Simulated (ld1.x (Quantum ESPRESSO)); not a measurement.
# Mercury: generating and testing an ultrasoft potential, part 2 of 2

Do these settings give a usable potential? It is generated, then checked for transferability, scattering, ghosts and hardness.

ld1.x (Quantum ESPRESSO) 7.5; LDA (PW92), scalar-relativistic. Earlier steps stand in the parts before.

**3. Transferability test**

Hg.test.in

```
 &input
   title='Hg', zed=80., rel=1, dft='PW', iswitch=2,
   config='[Xe] 4f14 5d10 5f-2 6s2 6p0'
 /
 &test
   file_pseudo='Hg.UPF', nconf=10,
   configts(1)='5s2 5p6 5d10 6s2 6p0',
   configts(2)='5s2 5p6 5d10 6s1 6p0',
   configts(3)='5s2 5p6 5d10 6s0 6p0',
   configts(4)='5s2 5p6 5d9 6s0 6p0',
   configts(5)='5s2 5p6 5d10 6s1 6p1',
   configts(6)='5s2 5p6 5d10 6s0 6p1',
   configts(7)='5s2 5p6 5d10 6s0 6p2',
   configts(8)='5s2 5p6 5d8 6s0 6p0',
   configts(9)='5s2 5p6 5d10 6s1 6p0', lsdts(9)=1,
   configts(10)='5s2 5p6 5d9 6s0 6p0', lsdts(10)=1
 /
```

Run with:

```bash
$ ld1.x < Hg.test.in > Hg.test.out
```

Hg.test.out, the pseudopotential blocks, each with the warnings that came before it:

```text
     ---------------------- Testing the pseudopotential ----------------------

     Hg
     scalar relativistic calculation

     atomic number is 80.00   valence charge is 20.00
     dft =PW   lsd =0 sic =0 latt =0  beta=0.20 tr2=1.0E-14
     mesh =1279 r(mesh) =  98.78773 xmin = -7.00 dx = 0.01250

     n l     nl             e AE (Ry)        e PS (Ry)    De AE-PS (Ry)
     1 0     5S   1( 2.00)       -8.71392       -8.71389       -0.00003
     2 1     5P   1( 6.00)       -4.90681       -4.90679       -0.00002
     3 2     5D   1(10.00)       -0.74006       -0.74005       -0.00001
     2 0     6S   1( 2.00)       -0.52392       -0.52391       -0.00001
     3 1     6P   1( 0.00)       -0.08699       -0.08699       -0.00000

     eps = 1.0E-16  iter =  6

     Etot =  -39223.948284 Ry,  -19611.974142 Ha, -533669.003419 eV
     Etotps =  -316.542336 Ry,    -158.271168 Ha,   -4306.777890 eV

     Ekin =      51.568697 Ry,      25.784349 Ha,     701.627866 eV
     Encl =    -656.428274 Ry,    -328.214137 Ha,   -8931.161655 eV
     Ehrt =     269.846806 Ry,     134.923403 Ha,    3671.452833 eV
     Ecxc =     -27.505551 Ry,     -13.752775 Ha,    -374.232086 eV
     Epseu=      45.975986 Ry,      22.987993 Ha,     625.535151 eV

     ---------------------- End of pseudopotential test ----------------------

     ---------------------- Testing the pseudopotential ----------------------

     Hg
     scalar relativistic calculation

     atomic number is 80.00   valence charge is 20.00
     dft =PW   lsd =0 sic =0 latt =0  beta=0.20 tr2=1.0E-14
     mesh =1279 r(mesh) =  98.78773 xmin = -7.00 dx = 0.01250

     n l     nl             e AE (Ry)        e PS (Ry)    De AE-PS (Ry)
     1 0     5S   1( 2.00)       -9.38542       -9.38335       -0.00207
     2 1     5P   1( 6.00)       -5.58005       -5.57880       -0.00125
     3 2     5D   1(10.00)       -1.40398       -1.40313       -0.00085
     2 0     6S   1( 1.00)       -1.11022       -1.11084        0.00061
     3 1     6P   1( 0.00)       -0.56391       -0.56404        0.00013

     eps = 1.7E-15  iter = 10

     Etot =  -39223.136733 Ry,  -19611.568366 Ha, -533657.961707 eV
     Etotps =  -315.730264 Ry,    -157.865132 Ha,   -4295.729076 eV
     dEtot_ae =       0.811551 Ry
     dEtot_ps =       0.812073 Ry,   Delta E=      -0.000522 Ry

     Ekin =      49.232016 Ry,      24.616008 Ha,     669.835703 eV
     Encl =    -643.137909 Ry,    -321.568954 Ha,   -8750.337020 eV
     Ehrt =     256.816682 Ry,     128.408341 Ha,    3494.168963 eV
     Ecxc =     -26.999795 Ry,     -13.499897 Ha,    -367.350923 eV
     Epseu=      48.358742 Ry,      24.179371 Ha,     657.954200 eV

     ---------------------- End of pseudopotential test ----------------------

     ---------------------- Testing the pseudopotential ----------------------

     Hg
     scalar relativistic calculation

     atomic number is 80.00   valence charge is 20.00
     dft =PW   lsd =0 sic =0 latt =0  beta=0.20 tr2=1.0E-14
     mesh =1279 r(mesh) =  98.78773 xmin = -7.00 dx = 0.01250

     n l     nl             e AE (Ry)        e PS (Ry)    De AE-PS (Ry)
     1 0     5S   1( 2.00)      -10.13353      -10.12870       -0.00483
     2 1     5P   1( 6.00)       -6.32893       -6.32615       -0.00278
     3 2     5D   1(10.00)       -2.13698       -2.13518       -0.00180
     2 0     6S   1( 0.00)       -1.74780       -1.74996        0.00216
     3 1     6P   1( 0.00)       -1.10672       -1.10632       -0.00040

     eps = 2.1E-15  iter =  9

     Etot =  -39221.711551 Ry,  -19610.855775 Ha, -533638.571119 eV
     Etotps =  -314.303331 Ry,    -157.151665 Ha,   -4276.314663 eV
     dEtot_ae =       2.236733 Ry
     dEtot_ps =       2.239006 Ry,   Delta E=      -0.002273 Ry

     Ekin =      46.022365 Ry,      23.011182 Ha,     626.166173 eV
     Encl =    -628.341025 Ry,    -314.170513 Ha,   -8549.015166 eV
     Ehrt =     243.037304 Ry,     121.518652 Ha,    3306.690970 eV
     Ecxc =     -26.447029 Ry,     -13.223515 Ha,    -359.830164 eV
     Epseu=      51.425055 Ry,      25.712528 Ha,     699.673523 eV

     ---------------------- End of pseudopotential test ----------------------

     BEWARE! Errors in PS-KS equations
     Warning: n=1, l=0 expected 0 nodes, found 1
     Warning: n=2, l=0 expected 1 nodes, found 3
     Warning: n=2, l=1 expected 0 nodes, found 1
     ---------------------- Testing the pseudopotential ----------------------

     Hg
     scalar relativistic calculation

     atomic number is 80.00   valence charge is 20.00
     dft =PW   lsd =0 sic =0 latt =0  beta=0.20 tr2=1.0E-14
     mesh =1279 r(mesh) =  98.78773 xmin = -7.00 dx = 0.01250

     n l     nl             e AE (Ry)        e PS (Ry)    De AE-PS (Ry)
     1 0     5S   1( 2.00)      -11.23612      -13.49038        2.25425  !
     2 1     5P   1( 6.00)       -7.41270       -9.56116        2.14845  !
     3 2     5D   1( 9.00)       -3.14326       -3.21363        0.07037  !
     2 0     6S   1( 0.00)       -2.54201       -2.54201        0.00000
     3 1     6P   1( 0.00)       -1.78597       -1.78597        0.00000

     eps = 6.0E-24  iter =  6

     Etot =  -39219.079082 Ry,  -19609.539541 Ha, -533602.754555 eV
     Etotps =  -113.270399 Ry,     -56.635200 Ha,   -1541.122294 eV
     dEtot_ae =       4.869202 Ry
     dEtot_ps =     203.271937 Ry,   Delta E=    -198.402735 Ry

     Ekin =    -113.270399 Ry,     -56.635200 Ha,   -1541.122294 eV
     Encl =       0.000000 Ry,       0.000000 Ha,       0.000000 eV
     Ehrt =       0.000000 Ry,       0.000000 Ha,       0.000000 eV
     Ecxc =       0.000000 Ry,       0.000000 Ha,       0.000000 eV

     ---------------------- End of pseudopotential test ----------------------

     ---------------------- Testing the pseudopotential ----------------------

     Hg
     scalar relativistic calculation

     atomic number is 80.00   valence charge is 20.00
     dft =PW   lsd =0 sic =0 latt =0  beta=0.20 tr2=1.0E-14
     mesh =1279 r(mesh) =  98.78773 xmin = -7.00 dx = 0.01250

     n l     nl             e AE (Ry)        e PS (Ry)    De AE-PS (Ry)
     1 0     5S   1( 2.00)       -8.87664       -8.88236        0.00572  !
     2 1     5P   1( 6.00)       -5.07024       -5.07555        0.00531  !
     3 2     5D   1(10.00)       -0.89602       -0.89861        0.00259
     2 0     6S   1( 1.00)       -0.63856       -0.64257        0.00401
     3 1     6P   1( 1.00)       -0.16750       -0.16503       -0.00247

     eps = 7.3E-15  iter =  9

     Etot =  -39223.495347 Ry,  -19611.747674 Ha, -533662.840907 eV
     Etotps =  -316.086490 Ry,    -158.043245 Ha,   -4300.575789 eV
     dEtot_ae =       0.452936 Ry
     dEtot_ps =       0.455846 Ry,   Delta E=      -0.002910 Ry

     Ekin =      52.591789 Ry,      26.295895 Ha,     715.547743 eV
     Encl =    -653.156362 Ry,    -326.578181 Ha,   -8886.645017 eV
     Ehrt =     266.638509 Ry,     133.319254 Ha,    3627.801728 eV
     Ecxc =     -27.318062 Ry,     -13.659031 Ha,    -371.681167 eV
     Epseu=      45.157635 Ry,      22.578818 Ha,     614.400924 eV

     ---------------------- End of pseudopotential test ----------------------

     ---------------------- Testing the pseudopotential ----------------------

     Hg
     scalar relativistic calculation

     atomic number is 80.00   valence charge is 20.00
     dft =PW   lsd =0 sic =0 latt =0  beta=0.20 tr2=1.0E-14
     mesh =1279 r(mesh) =  98.78773 xmin = -7.00 dx = 0.01250

     n l     nl             e AE (Ry)        e PS (Ry)    De AE-PS (Ry)
     1 0     5S   1( 2.00)       -9.52294       -9.53266        0.00972  !
     2 1     5P   1( 6.00)       -5.71755       -5.72675        0.00920  !
     3 2     5D   1(10.00)       -1.53249       -1.53707        0.00458
     2 0     6S   1( 0.00)       -1.20284       -1.21015        0.00731  !
     3 1     6P   1( 1.00)       -0.63881       -0.63019       -0.00862  !

     eps = 3.9E-15  iter = 14

     Etot =  -39222.582579 Ry,  -19611.291290 Ha, -533650.422062 eV
     Etotps =  -315.167967 Ry,    -157.583983 Ha,   -4288.078639 eV
     dEtot_ae =       1.365704 Ry
     dEtot_ps =       1.374370 Ry,   Delta E=      -0.008665 Ry

     Ekin =      51.614160 Ry,      25.807080 Ha,     702.246424 eV
     Encl =    -640.260081 Ry,    -320.130041 Ha,   -8711.182185 eV
     Ehrt =     254.159088 Ry,     127.079544 Ha,    3458.010553 eV
     Ecxc =     -26.836785 Ry,     -13.418392 Ha,    -365.133061 eV
     Epseu=      46.155651 Ry,      23.077826 Ha,     627.979629 eV

     ---------------------- End of pseudopotential test ----------------------

     ---------------------- Testing the pseudopotential ----------------------

     Hg
     scalar relativistic calculation

     atomic number is 80.00   valence charge is 20.00
     dft =PW   lsd =0 sic =0 latt =0  beta=0.20 tr2=1.0E-14
     mesh =1279 r(mesh) =  98.78773 xmin = -7.00 dx = 0.01250

     n l     nl             e AE (Ry)        e PS (Ry)    De AE-PS (Ry)
     1 0     5S   1( 2.00)       -9.01422       -9.03737        0.02315  !
     2 1     5P   1( 6.00)       -5.20815       -5.22963        0.02148  !
     3 2     5D   1(10.00)       -1.02578       -1.04018        0.01440  !
     2 0     6S   1( 0.00)       -0.72918       -0.74383        0.01465  !
     3 1     6P   1( 2.00)       -0.22495       -0.22130       -0.00365

     eps = 2.9E-15  iter = 18

     Etot =  -39223.007441 Ry,  -19611.503721 Ha, -533656.202605 eV
     Etotps =  -315.586469 Ry,    -157.793235 Ha,   -4293.772655 eV
     dEtot_ae =       0.940842 Ry
     dEtot_ps =       0.955867 Ry,   Delta E=      -0.015025 Ry

     Ekin =      53.803196 Ry,      26.901598 Ha,     732.029777 eV
     Encl =    -650.156947 Ry,    -325.078473 Ha,   -8845.835899 eV
     Ehrt =     263.806262 Ry,     131.903131 Ha,    3589.267041 eV
     Ecxc =     -27.165316 Ry,     -13.582658 Ha,    -369.602956 eV
     Epseu=      44.126336 Ry,      22.063168 Ha,     600.369383 eV

     ---------------------- End of pseudopotential test ----------------------

     BEWARE! Errors in PS-KS equations
     ---------------------- Testing the pseudopotential ----------------------

     Hg
     scalar relativistic calculation

     atomic number is 80.00   valence charge is 20.00
     dft =PW   lsd =0 sic =0 latt =0  beta=0.20 tr2=1.0E-14
     mesh =1279 r(mesh) =  98.78773 xmin = -7.00 dx = 0.01250

     n l     nl             e AE (Ry)        e PS (Ry)    De AE-PS (Ry)
     1 0     5S   1( 2.00)      -12.42848      -14.79705        2.36857  !
     2 1     5P   1( 6.00)       -8.58060      -10.83546        2.25486  !
     3 2     5D   1( 8.00)       -4.22682       -4.39214        0.16532  !
     2 0     6S   1( 0.00)       -3.39491       -3.39491        0.00000
     3 1     6P   1( 0.00)       -2.53112       -2.53112        0.00000

     eps = 3.3E-25  iter =  6

     Etot =  -39215.401094 Ry,  -19607.700547 Ha, -533552.712987 eV
     Etotps =  -129.743975 Ry,     -64.871987 Ha,   -1765.256706 eV
     dEtot_ae =       8.547189 Ry
     dEtot_ps =     186.798362 Ry,   Delta E=    -178.251173 Ry

     Ekin =    -129.743975 Ry,     -64.871987 Ha,   -1765.256706 eV
     Encl =       0.000000 Ry,       0.000000 Ha,       0.000000 eV
     Ehrt =       0.000000 Ry,       0.000000 Ha,       0.000000 eV
     Ecxc =       0.000000 Ry,       0.000000 Ha,       0.000000 eV

     ---------------------- End of pseudopotential test ----------------------

     ---------------------- Testing the pseudopotential ----------------------

     Hg
     scalar relativistic calculation

     atomic number is 80.00   valence charge is 20.00
     dft =PW   lsd =1 sic =0 latt =0  beta=0.20 tr2=1.0E-14
     mesh =1279 r(mesh) =  98.78773 xmin = -7.00 dx = 0.01250

     n l     nl             e AE (Ry)        e PS (Ry)    De AE-PS (Ry)
     1 0     5S   1( 1.00)       -9.38513       -9.38267       -0.00246
     2 1     5P   1( 3.00)       -5.58099       -5.58047       -0.00051
     3 2     5D   1( 5.00)       -1.41278       -1.41262       -0.00017
     2 0     6S   1( 1.00)       -1.13310       -1.13421        0.00111
     3 1     6P   1( 0.00)       -0.58356       -0.58153       -0.00203
     1 0     5S   2( 1.00)       -9.38221       -9.38020       -0.00201
     2 1     5P   2( 3.00)       -5.57572       -5.57338       -0.00235
     3 2     5D   2( 5.00)       -1.39158       -1.38971       -0.00188
     2 0     6S   2( 0.00)       -1.08173       -1.08168       -0.00004
     3 1     6P   2( 0.00)       -0.53848       -0.54077        0.00229

     eps = 7.2E-15  iter = 16

     Etot =  -39223.149479 Ry,  -19611.574739 Ha, -533658.135126 eV
     Etotps =  -315.743296 Ry,    -157.871648 Ha,   -4295.906396 eV
     dEtot_ae =       0.798805 Ry
     dEtot_ps =       0.799040 Ry,   Delta E=      -0.000235 Ry

     Ekin =      49.230940 Ry,      24.615470 Ha,     669.821064 eV
     Encl =    -643.177919 Ry,    -321.588960 Ha,   -8750.881391 eV
     Ehrt =     256.847778 Ry,     128.423889 Ha,    3494.592052 eV
     Ecxc =     -27.016155 Ry,     -13.508078 Ha,    -367.573518 eV
     Epseu=      48.372059 Ry,      24.186030 Ha,     658.135397 eV

     ---------------------- End of pseudopotential test ----------------------

     BEWARE! Errors in PS-KS equations
     ---------------------- Testing the pseudopotential ----------------------

     Hg
     scalar relativistic calculation

     atomic number is 80.00   valence charge is 20.00
     dft =PW   lsd =1 sic =0 latt =0  beta=0.20 tr2=1.0E-14
     mesh =1279 r(mesh) =  98.78773 xmin = -7.00 dx = 0.01250

     n l     nl             e AE (Ry)        e PS (Ry)    De AE-PS (Ry)
     1 0     5S   1( 1.00)      -11.25437      -13.51994        2.26557  !
     2 1     5P   1( 3.00)       -7.43410       -9.59018        2.15609  !
     3 2     5D   1( 5.00)       -3.16576       -3.23803        0.07227  !
     2 0     6S   1( 0.00)       -2.55551       -2.55551        0.00000
     3 1     6P   1( 0.00)       -1.79476       -1.79476        0.00000
     1 0     5S   2( 1.00)      -11.21628      -13.45823        2.24195  !
     2 1     5P   2( 3.00)       -7.38961       -9.52963        2.14002  !
     3 2     5D   2( 4.00)       -3.11908       -3.18729        0.06821  !
     2 0     6S   2( 0.00)       -2.52742       -2.52742        0.00000
     3 1     6P   2( 0.00)       -1.77647       -1.77647        0.00000

     eps = 2.2E-23  iter =  6

     Etot =  -39219.090742 Ry,  -19609.545371 Ha, -533602.913198 eV
     Etotps =  -113.276943 Ry,     -56.638471 Ha,   -1541.211323 eV
     dEtot_ae =       4.857542 Ry
     dEtot_ps =     203.265394 Ry,   Delta E=    -198.407852 Ry

     Ekin =    -113.276943 Ry,     -56.638471 Ha,   -1541.211323 eV
     Encl =       0.000000 Ry,       0.000000 Ha,       0.000000 eV
     Ehrt =       0.000000 Ry,       0.000000 Ha,       0.000000 eV
     Ecxc =       0.000000 Ry,       0.000000 Ha,       0.000000 eV

     ---------------------- End of pseudopotential test ----------------------
```

3 tests gave no usable energy difference (5s2 5p6 5d9 6s0 6p0; 5s2 5p6 5d8 6s0 6p0).

Excitation and ionisation energies from 5s2 5p6 5d10 6s2 6p0, with the error of the potential. Spin-polarised rows fill open shells by Hund's rule and count from the unpolarised reference.

| valence configuration | charge | ΔE all-electron (eV) | error AE − PS (meV) |
| --- | --- | --- | --- |
| 5s2 5p6 5d10 6s1 6p0 | +1 | 11.042 | -7.1 |
| 5s2 5p6 5d10 6s0 6p0 | +2 | 30.432 | -31 |
| 5s2 5p6 5d10 6s1 6p1 | 0 | 6.163 | -40 |
| 5s2 5p6 5d10 6s0 6p1 | +1 | 18.581 | -118 |
| 5s2 5p6 5d10 6s0 6p2 | 0 | 12.801 | -204 |
| 5s2 5p6 5d10 6s1 6p0 (spin-polarised) | +1 | 10.868 | -3.2 |

**4. Scattering by logarithmic derivatives**

Taken from the files of the generation run. The phase is arctan(r·u′/u) with u = r·R, unwrapped, with energies in Ry. A pole is an energy at which the radial function vanishes at the test radius. The pseudo phase is shifted by a multiple of π to meet the all-electron one at the reference energy. Levels narrower than the energy grid can be missing from the poles. Left out: s, p, where the overlap operator is not positive , so their phases aren't trusted. The last column is the largest difference on the grid between −1 and +1 Ry.

| channel | radius (bohr) | reference (Ry) | poles AE | poles PS | window around the reference with phases within 0.05 rad (Ry) | largest difference near zero (rad) |
| --- | --- | --- | --- | --- | --- | --- |
| d | 2.75 | -0.74 | -0.54 | -0.54, 0.30 | below 0.2 | 3.092 |
| f | 2.75 | 0.40 | -7.06, 3.31 | 3.25, 4.34 | -7.0 to 3.6 | 0.000 |

Phases (rad) along the scan:

```csv
E (Ry),d AE,d PS,f AE,f PS
-11.00,1.461,1.461,1.466,-1.676
-10.52,1.459,1.459,1.464,-1.678
-10.04,1.456,1.456,1.461,-1.681
-9.56,1.454,1.453,1.459,-1.683
-9.08,1.450,1.450,1.456,-1.686
-8.60,1.447,1.447,1.453,-1.688
-8.12,1.444,1.443,1.450,-1.692
-7.64,1.440,1.439,1.447,-1.695
-7.16,1.435,1.435,1.443,-1.698
-6.68,1.431,1.430,-1.702,-1.702
-6.20,1.425,1.424,-1.706,-1.707
-5.72,1.419,1.418,-1.711,-1.711
-5.24,1.412,1.411,-1.716,-1.717
-4.76,1.404,1.403,-1.722,-1.723
-4.28,1.395,1.393,-1.729,-1.729
-3.80,1.384,1.382,-1.737,-1.737
-3.32,1.370,1.368,-1.745,-1.746
-2.84,1.351,1.350,-1.756,-1.756
-2.36,1.326,1.324,-1.768,-1.768
-1.88,1.285,1.283,-1.784,-1.784
-1.40,1.194,1.192,-1.803,-1.803
-0.92,0.397,0.394,-1.828,-1.828
-0.44,-1.637,-1.637,-1.863,-1.863
0.04,-1.791,-1.796,-1.916,-1.916
0.52,-1.895,-4.986,-2.007,-2.007
1.00,-2.038,-5.102,-2.200,-2.200
1.48,-2.339,-5.265,-2.788,-2.790
1.96,-3.138,-5.582,-3.973,-3.974
2.44,-4.030,-6.253,-4.452,-4.452
2.92,-4.373,-6.990,-4.628,-4.631
3.40,-4.520,-7.358,-4.728,-4.748
3.88,-4.602,-7.532,-4.808,-5.289
4.36,-4.656,-7.628,-4.896,-7.859
4.84,-4.696,-7.690,-5.037,-7.947
```

**5. Plane-wave convergence, by spherical Bessel functions**

A separate test, outside the generator: the pseudo-atom's Hamiltonian at the reference potential is diagonalised in spherical Bessel functions j_l(qr) that vanish at 20 bohr, with q² up to the cutoff.

No cutoffs are read. The overlap operator is not positive in s, p (lowest eigenvalue -0.238), so the test is not defined there. The ghost test is not conclusive.

**6. What came out**

This closing draws on all 2 parts.

| quantity | value |
| --- | --- |
| cutoffs | not determined |
| bound ghosts | not determined |
| largest test error (AE − PS), unpolarised tests | -204 meV, for 5s2 5p6 5d10 6s0 6p2 (3 tests unsolved) |
| largest phase difference near zero energy, channels read | 3.092 rad |
| lowest eigenvalue of the overlap (Bessel basis) | -0.238 (s) |
| density cutoff estimated by the generator | 285 Ry |

What this shows: The overlap operator is not positive definite in s, p, so a plane-wave run would break down once the basis is large enough. The worst unpolarised test, 5s2 5p6 5d10 6s0 6p2, is off by 204 meV on 12.8 eV; by total energies transferability rates as poor. Of the tests 3 gave no usable energy difference, which is a warning in itself. No cutoffs are read. Ghosts could not be judged. Near zero energy the largest phase difference among the channels read is 3.09 rad, in the d channel. A step near π is an extra or missing state, not a misfit of shape. The pseudo curves have a pole with no partner nearby in the atom's: d at 0.30 Ry. At positive energy that is a spurious or a displaced resonance. All of this concerns the isolated atom, not yet a solid.

Timing: the run behind this took 3.5 s of wall time on one thread of Arm Neoverse V1. The machine was shared, so the time is rough.
